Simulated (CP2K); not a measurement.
**KBr (SMILES [K][Br]): HF/STO-3G**

What is the energy change on altering one bond length of KBr at HF/STO-3G? 

The results are computed with CP2K 2026.2.

13 further runs of the same task are left out: 9 that didn't finish, 4 set aside as unsound or not needed.

## (1) Starting point

KBr has 2 atoms, charge 0, and is taken as a singlet. As SMILES, `[K][Br]`. Geometry: relaxed at PBE0-D4/def2-TZVP.

Bond lengths: K1–Br2 2.848 Å.

## (2) The energy at HF/STO-3G

Contents of run.inp:

```
&GLOBAL
  PROJECT_NAME run
  RUN_TYPE ENERGY
  PRINT_LEVEL MEDIUM
&END GLOBAL
&FORCE_EVAL
  METHOD QUICKSTEP
  &DFT
    BASIS_SET_FILE_NAME ./sto_3g.basis
    POTENTIAL_FILE_NAME POTENTIAL
    &QS
      METHOD GAPW
      EPS_DEFAULT 1.0E-10
    &END QS
    &MGRID
      CUTOFF 280
      REL_CUTOFF 50
      NGRIDS 4
    &END MGRID
    &POISSON
      PERIODIC NONE
      POISSON_SOLVER MULTIPOLE
    &END POISSON
    &SCF
      SCF_GUESS ATOMIC
      EPS_SCF 1.0E-06
      MAX_SCF 40
      &OT
        MINIMIZER CG
        PRECONDITIONER FULL_SINGLE_INVERSE
        LINESEARCH 3PNT
      &END OT
      &OUTER_SCF
        EPS_SCF 1.0E-06
        MAX_SCF 10
      &END OUTER_SCF
    &END SCF
    &XC
      &XC_FUNCTIONAL NONE
      &END XC_FUNCTIONAL
      &HF
        FRACTION 1
        &SCREENING
          EPS_SCHWARZ 1.0E-10
        &END SCREENING
        &MEMORY
          MAX_MEMORY 1050
        &END MEMORY
      &END HF
    &END XC
    &PRINT
      &MOMENTS
        PERIODIC F
        REFERENCE COM
        MAX_MOMENT 1
      &END MOMENTS
      &MO_CUBES
        NLUMO 1
        NHOMO -1
        WRITE_CUBE F
      &END MO_CUBES
      &LOWDIN ON
      &END LOWDIN
      &HIRSHFELD OFF
      &END HIRSHFELD
    &END PRINT
  &END DFT
  &SUBSYS
    &CELL
      ABC 11.8 10.3 10.6
      PERIODIC NONE
    &END CELL
    &COORD
      UNIT bohr
      K      2.3186940    -0.8687071     1.1591580
      Br    -2.2629470     0.7549456    -1.1514101
    &END COORD
    &TOPOLOGY
      &CENTER_COORDINATES
      &END CENTER_COORDINATES
    &END TOPOLOGY
    &KIND K
      BASIS_SET STO-3G
      POTENTIAL ALL
      LEBEDEV_GRID 194
      RADIAL_GRID 100
    &END KIND
    &KIND Br
      BASIS_SET STO-3G
      POTENTIAL ALL
      LEBEDEV_GRID 194
      RADIAL_GRID 100
    &END KIND
  &END SUBSYS
&END FORCE_EVAL
```

Command:

```bash
$ OMP_NUM_THREADS=1 cp2k.psmp -i run.inp > run.out 2>&1
```

The program printed:

```text
CP2K| version string:                                       CP2K version 2026.2
[...]
 GLOBAL| Method name                                                        CP2K
[...]
 GLOBAL| Run type                                                         ENERGY
[...]
 DFT| Spin restricted Kohn-Sham (RKS) calculation                            RKS
 DFT| Multiplicity                                                             1
[...]
 DFT| Charge                                                                   0
[...]
 QS| Method:                                                                GAPW
[...]
 QS| Density cutoff [a.u.]:                                                140.0
[...]
 QS| Relative density cutoff [a.u.]:                                        25.0
[...]
                             - Atoms:                                          2
[...]
                             - Spherical basis functions:                     31
[...]
 Number of electrons:                                                         54
[...]
     1 OT CG       0.64E-01    1.3     2.70590826     -3102.3978754284 -3.10E+03
[...]
     9 OT CG       0.55E-03    0.3     0.00000087     -3137.8118679935  4.55E-13
  *** SCF run converged in     9 steps ***
[...]
  Overlap energy of the core charge distribution:               0.00000000000001
  Self energy of the core charge distribution:               -945.72278942192656
  Core Hamiltonian energy:                                  -2392.02515173916845
  Hartree energy:                                              92.20962362949757
  Exchange-correlation energy:                                  0.00000000000000
  Hartree-Fock Exchange energy:                              -123.62771231314815
[...]
                     Mulliken Population Analysis
 #  Atom  Element  Kind  Atomic population                           Net charge
       1     K        1         18.502687                              0.497313
       2     Br       2         35.497313                             -0.497313
 # Total charge                             54.000000                  0.000000
[...]
  Dipole moment [Debye]
    X=  0.8011541E+01 Y= -0.2843076E+01 Z=  0.4044510E+01  Total=      9.4141346
[...]
 HOMO - LUMO gap [eV] :    8.888914
 ENERGY| Total FORCE_EVAL ( QS ) energy [hartree]          -3137.811867993518717
[...]
```

Run time: 4.2 min. Hardware: 1 thread of Arm Neoverse V1, shared host; peak memory 0.59 GiB.

## (3) The distorted shape, same level

Contents of job.inp:

```
&GLOBAL
  PROJECT job
  RUN_TYPE ENERGY
  PRINT_LEVEL MEDIUM
&END GLOBAL

&FORCE_EVAL
  METHOD Quickstep
  &DFT
    BASIS_SET_FILE_NAME ./sto_3g.basis
    POTENTIAL_FILE_NAME POTENTIAL
    &QS
      METHOD GAPW
      EPS_DEFAULT 1.0E-10
    &END QS
    &MGRID
      CUTOFF 280
      REL_CUTOFF 50
      NGRIDS 4
    &END MGRID
    &POISSON
      PERIODIC NONE
      POISSON_SOLVER MULTIPOLE
    &END POISSON
    &SCF
      SCF_GUESS ATOMIC
      EPS_SCF 1.0E-07
      MAX_SCF 150
      ADDED_MOS 5
      &DIAGONALIZATION
        ALGORITHM STANDARD
      &END DIAGONALIZATION
      &MIXING
        METHOD DIRECT_P_MIXING
        ALPHA 0.4
      &END MIXING
    &END SCF
    &XC
      &XC_FUNCTIONAL NONE
      &END XC_FUNCTIONAL
      &HF
        FRACTION 1
        &SCREENING
          EPS_SCHWARZ 1.0E-10
        &END SCREENING
        &MEMORY
          MAX_MEMORY 1050
        &END MEMORY
      &END HF
    &END XC
    &PRINT
      &MOMENTS
        PERIODIC F
        REFERENCE COM
        MAX_MOMENT 1
      &END MOMENTS
      &MO ON
        ENERGIES T
        OCCUPATION_NUMBERS T
        NDIGITS 6
        &EACH
          QS_SCF 0
        &END EACH
        ADD_LAST NUMERIC
      &END MO
      &LOWDIN ON
      &END LOWDIN
      &HIRSHFELD OFF
      &END HIRSHFELD
    &END PRINT
  &END DFT
  &SUBSYS
    &CELL
      ABC 12.2 10.4 10.8
      PERIODIC NONE
    &END CELL
    &COORD
      K      1.590706    -0.588591     0.796821
      Br    -1.197500     0.399500    -0.609300
    &END COORD
    &TOPOLOGY
      &CENTER_COORDINATES
      &END CENTER_COORDINATES
    &END TOPOLOGY
    &KIND K
      BASIS_SET STO-3G
      POTENTIAL ALL
      LEBEDEV_GRID 194
      RADIAL_GRID 100
    &END KIND
    &KIND Br
      BASIS_SET STO-3G
      POTENTIAL ALL
      LEBEDEV_GRID 194
      RADIAL_GRID 100
    &END KIND
  &END SUBSYS
&END FORCE_EVAL
```

Command:

```bash
$ OMP_NUM_THREADS=1 cp2k.psmp job.inp > job.out
```

The program printed:

```text
CP2K| version string:                                       CP2K version 2026.2
[...]
 GLOBAL| Method name                                                        CP2K
[...]
 GLOBAL| Run type                                                         ENERGY
[...]
 *** WARNING in qs_environment.F:2210 :: More added MOs requested than     ***
 *** available. The full set of unoccupied MOs will be used. Use           ***
 *** 'ADDED_MOS -1' to always use all available MOs and to get rid of this ***
[...]
 DFT| Spin restricted Kohn-Sham (RKS) calculation                            RKS
 DFT| Multiplicity                                                             1
[...]
 DFT| Charge                                                                   0
[...]
 QS| Method:                                                                GAPW
[...]
 QS| Density cutoff [a.u.]:                                                140.0
[...]
 QS| Relative density cutoff [a.u.]:                                        25.0
[...]
                             - Atoms:                                          2
[...]
                             - Spherical basis functions:                     31
[...]
 Number of electrons:                                                         54
[...]
     1 P_Mix/Diag. 0.40E+00    1.3     1.20735263     -3137.4788493735 -3.14E+03
[...]
    17 DIIS/Diag.  0.21E-07    0.3     0.00000006     -3137.7852996840  4.55E-13
  *** SCF run converged in    17 steps ***
[...]
  Overlap energy of the core charge distribution:               0.00000000000000
  Self energy of the core charge distribution:               -945.72278942192656
  Core Hamiltonian energy:                                  -2392.06441097085963
  Hartree energy:                                              92.20690270116388
  Exchange-correlation energy:                                  0.00000000000000
  Hartree-Fock Exchange energy:                              -123.62319411067396
[...]
                     Mulliken Population Analysis
 #  Atom  Element  Kind  Atomic population                           Net charge
       1     K        1         18.449706                              0.550294
       2     Br       2         35.550294                             -0.550294
 # Total charge                             54.000000                  0.000000
[...]
  Dipole moment [Debye]
    X=  0.9449570E+01 Y= -0.3353734E+01 Z=  0.4770601E+01  Total=     11.1040782
 ENERGY| Total FORCE_EVAL ( QS ) energy [hartree]          -3137.785299684013808
[...]
```

Run time: 8.1 s. Hardware: 1 thread of Arm Neoverse V1, shared host; peak memory 0.66 GiB.

## (4) Summary of results

Level: HF/STO-3G.

| quantity | value |
| --- | --- |
| first shape: total energy | -3137.81187 Eh |
| first shape: dipole moment | 9.41 D |
| first shape: HOMO energy | -4.75 eV |
| first shape: LUMO energy | 4.14 eV |
| first shape: HOMO–LUMO gap | 8.89 eV |
| distorted shape: total energy | -3137.78530 Eh |
| distorted shape: dipole moment | 11.10 D |
| distorted shape: HOMO energy | -4.18 eV |
| distorted shape: LUMO energy | 3.57 eV |
| distorted shape: HOMO–LUMO gap | 7.76 eV |
| energy change with the K1–Br2 bond stretched from 2.848 to 3.275 Å | 0.723 eV |

With the K1–Br2 bond stretched from 2.848 to 3.275 Å the energy rises by 0.72 eV (69.8 kJ/mol). The first shape isn't relaxed at this level, so the change isn't measured from a minimum. The minimal basis adds a large error of its own.
